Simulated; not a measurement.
# One shape, several levels: SiAsNH6 (SMILES N[AsH][SiH3])

We compute a comparison of 6 runs (HSE06/def2-SVP, PBE0/def2-SVP, r2SCAN/def2-SVP, r2SCAN0/def2-SVP, RPA@PBE/def2-SVP, RPA@PBE0/def2-SVP) of SiAsNH6. 

Program for the calculation: unnamed code.

72 further runs of the same task are left out: 72 set aside as unsound or not needed.

## Step 1: Starting point

SiAsNH6 has 9 atoms, charge 0, and is taken as a singlet. As SMILES, `N[AsH][SiH3]`. The N1–H5 distance was set to 2.224 Å, away from the relaxed value. At this shape a bond of the SMILES string is far longer than usual.

Bond lengths: N1–As2 1.864 Å, As2–Si3 2.365 Å, N1–H4 1.011 Å, As2–H6 1.537 Å, Si3–H7 1.488 Å, Si3–H8 1.485 Å, Si3–H9 1.489 Å. Angles: N1–As2–Si3 95.0°, N1–As2–H6 101.5°, Si3–As2–H6 91.9°, As2–N1–H4 110.5°, As2–Si3–H7 108.9°, As2–Si3–H8 109.3°, As2–Si3–H9 111.1°, H7–Si3–H8 109.3°, H7–Si3–H9 109.2°, H8–Si3–H9 109.0°.

## Step 2: A single-point energy at HSE06/def2-SVP (run 1)

Input file run.yaml:

```yaml
crystal:
  periodic: [false, false, false]
  atoms:
    - {symbol: "N", position_ang: [-0.592050, 0.208630, -2.121579]}
    - {symbol: As, position_ang: [1.244150, -0.072270, -1.964879]}
    - {symbol: Si, position_ang: [1.066350, -1.575070, -0.147379]}
    - {symbol: H, position_ang: [-0.794650, 0.781030, -2.930279]}
    - {symbol: H, position_ang: [-1.525300, 1.144300, -0.332300]}
    - {symbol: H, position_ang: [1.653150, 1.082230, -1.035779]}
    - {symbol: H, position_ang: [2.398550, -1.704370, 0.501921]}
    - {symbol: H, position_ang: [0.632950, -2.903670, -0.649279]}
    - {symbol: H, position_ang: [0.077850, -1.090070, 0.854621]}
basis:
  gaussian: {orbitals: def2-SVP}
hamiltonian: {xc: {name: HSE06}}
accuracy: high
output: {orbitals: {seedname: orbitals}}
```

Command:

```console
dft run run.yaml --threads 1 --pin off --max-ram 3480MiB --events-out events.jsonl --progress --plain --runs-dir runs
```

What it wrote:

```text
Warning: RAYON_NUM_THREADS=1 ignored (pool sized by the plan → 1); use --threads N
Functional definition: HSE06
  name "HSE06"
  parameter a = 0.25
  parameter omega = 0.11/bohr
  exchange = pbe_x - a*pbe_x_sr(omega) + a*exact_x_sr(omega)
  correlation = pbe_c
2049 factors; integrals over basis functions are off by at most 8.3e-9 eV
107 factors; integrals over basis functions are off by at most 1.2e-9 eV
mean field evaluation 1: about -70267.4648 eV, gradient 5.8e1 eV
mean field evaluation 2: about -70221.8210 eV, gradient 1.2e2 eV
mean field evaluation 4: about -70273.5913 eV, gradient 2.3e1 eV
mean field evaluation 8: about -70277.3412 eV, gradient 1.1e0 eV
mean field evaluation 16: about -70277.4845 eV, gradient 4.0e-3 eV
mean field -70277.48448999 eV, -2582.6499192173 hartree, gradient 4.1e-9 eV, S^2 0.000000; 0 other end points of the search recorded, 0 dependent functions left out
reference -70277.48449348 eV, -2582.6499193453 hartree; 30, 30 occupied and 64, 64 virtual orbitals, 2049 factors
Total energy: -70277.48449348 eV, -2582.6499193453 hartree
```

Run time: 3.6 s. Hardware: 1 thread of AMD EPYC 9R45 (Zen 5), shared host; peak memory 0.37 GiB.

## Step 3: A single-point energy at PBE0/def2-SVP (run 2)

run.yaml: that of step 2 with these lines changed.

```diff
@@ -13,5 +13,9 @@
 basis:
-  gaussian: {orbitals: def2-SVP}
-hamiltonian: {xc: {name: HSE06}}
+  gaussian:
+    orbitals: def2-SVP
+total_charge: 0
+hamiltonian:
+  xc: {name: PBE0}
 accuracy: high
-output: {orbitals: {seedname: orbitals}}
+output:
+  orbitals: {seedname: orbitals}
```

Command:

```console
dft run run.yaml --threads 1 --pin off --max-ram 3480MiB --events-out events.jsonl --progress --plain --runs-dir runs
```

What it wrote:

```text
Warning: RAYON_NUM_THREADS=1 ignored (pool sized by the plan → 1); use --threads N
Functional definition: PBE0
  name "PBE0"
  parameter a = 0.25
  parameter kappa = 0.804
  parameter beta = 0.06672455060314922
  exchange = (1 - a)*pbe_x(kappa = kappa, mu = beta*pi^2/3) + a*exact_x
  correlation = pbe_c(beta = beta)
2049 factors; integrals over basis functions are off by at most 8.3e-9 eV
mean field evaluation 1: about -70268.2918 eV, gradient 5.6e1 eV
mean field evaluation 2: about -70231.4631 eV, gradient 1.1e2 eV
mean field evaluation 4: about -70276.9465 eV, gradient 1.0e1 eV
mean field evaluation 8: about -70277.5384 eV, gradient 9.0e-1 eV
mean field evaluation 16: about -70277.6794 eV, gradient 4.0e-4 eV
mean field -70277.67936337 eV, -2582.6570806818 hartree, gradient 5.0e-8 eV, S^2 0.000000; 0 other end points of the search recorded, 0 dependent functions left out
reference -70277.67936598 eV, -2582.6570807778 hartree; 30, 30 occupied and 64, 64 virtual orbitals, 2049 factors
Total energy: -70277.67936598 eV, -2582.6570807778 hartree
```

It took 3.3 s on 1 thread of AMD EPYC 9R45 (Zen 5), shared host; peak memory 0.36 GiB.

Runs 3 to 5 aren't shown in full; the table further down has their settings and results.

## Step 4: The energy at RPA@PBE0/def2-SVP (run 6)

Input file in.yaml:

```yaml
crystal:
  periodic: [false, false, false]
  atoms:
    - {symbol: N, position_ang: [-0.592050, 0.208630, -2.121579]}
    - {symbol: As, position_ang: [1.244150, -0.072270, -1.964879]}
    - {symbol: Si, position_ang: [1.066350, -1.575070, -0.147379]}
    - {symbol: H, position_ang: [-0.794650, 0.781030, -2.930279]}
    - {symbol: H, position_ang: [-1.525300, 1.144300, -0.332300]}
    - {symbol: H, position_ang: [1.653150, 1.082230, -1.035779]}
    - {symbol: H, position_ang: [2.398550, -1.704370, 0.501921]}
    - {symbol: H, position_ang: [0.632950, -2.903670, -0.649279]}
    - {symbol: H, position_ang: [0.077850, -1.090070, 0.854621]}
basis:
  gaussian: {orbitals: def2-SVP}
hamiltonian: {xc: {name: PBE0}}
correlation: {method: rpa, frozen_orbitals: {As: 9, H: 0, "N": 1, Si: 5}}
accuracy: high
```

Command:

```console
dft run in.yaml --threads 1 --pin off --max-ram 3480MiB --events-out events.jsonl --progress --plain --runs-dir runs
```

What it wrote:

```text
Warning: RAYON_NUM_THREADS=1 ignored (pool sized by the plan → 1); use --threads N
Functional definition: PBE0
  name "PBE0"
  parameter a = 0.25
  parameter kappa = 0.804
  parameter beta = 0.06672455060314922
  exchange = (1 - a)*pbe_x(kappa = kappa, mu = beta*pi^2/3) + a*exact_x
  correlation = pbe_c(beta = beta)
2049 factors; integrals over basis functions are off by at most 8.3e-9 eV
mean field evaluation 1: about -70268.2918 eV, gradient 5.6e1 eV
mean field evaluation 2: about -70268.4407 eV, gradient 5.6e1 eV
mean field evaluation 4: about -70277.1846 eV, gradient 1.0e1 eV
mean field evaluation 8: about -70277.6712 eV, gradient 9.2e-1 eV
mean field evaluation 16: about -70277.6794 eV, gradient 5.7e-4 eV
mean field evaluation 32: about -70256.5929 eV, gradient 7.1e1 eV
mean field -70277.67936337 eV, -2582.6570806818 hartree, gradient 3.1e-8 eV, S^2 0.000000; 1 other end points of the search recorded, 0 dependent functions left out; unrestricted orbitals would lower it
unrestricted determinant -70219.47567456 eV, -2580.5181345699 hartree, S^2 0.9557
15 core orbitals not correlated: weight in the atoms' cores, before any rotation towards them, 1.000 or more for the frozen orbitals, at most 0.000 for the correlated occupied ones
reference -70216.16892849 eV, -2580.3966138932 hartree; 15, 15 occupied and 64, 64 virtual orbitals, 2049 factors
Total energy: -70238.55380284 eV, -2581.2192428527 hartree
```

Run time: 8.1 s. Hardware: 1 thread of AMD EPYC 9R45 (Zen 5), shared host; peak memory 0.45 GiB.

## Step 5: The series

```csv
run,level,frozen core orbitals,energy (Eh),HOMO energy (eV),LUMO energy (eV),HOMO–LUMO gap (eV),wall time
1,HSE06/def2-SVP,–,-2582.649919,-6.66,-4.16,2.50,3.6 s
2,PBE0/def2-SVP,–,-2582.657081,-7.04,-3.79,3.25,3.3 s
3,r2SCAN/def2-SVP,–,-2583.064585,-6.07,-4.53,1.53,4.8 s
4,r2SCAN0/def2-SVP,–,-2583.022112,-7.18,-3.82,3.37,5.4 s
5,RPA@PBE/def2-SVP,15,-2581.297656,–,–,–,8.1 s
6,RPA@PBE0/def2-SVP,15,-2581.219243,–,–,–,8.1 s
```

## Step 6: Summary of results

| quantity | value |
| --- | --- |
| run 6: total energy | -2581.21924 Eh |
| run 6: RPA correlation energy (valence) | -822.6 mEh |

**Reading.** Over runs 1, 2, 3, 4 the HOMO–LUMO gap runs from 1.53 eV (r2SCAN/def2-SVP) to 3.37 eV (r2SCAN0/def2-SVP). Totals of different functionals can't be ranked against each other. In runs 5, 6 the log says that unrestricted orbitals would lower the reference, so the values rest on an unstable closed-shell determinant (other closed-shell runs at this shape may share the fault). In runs 1, 2, 3, 4, 5, 6 a closed-shell determinant meets a far-stretched bond, which it describes badly. All runs together took 33 s, the longest 8.1 s.
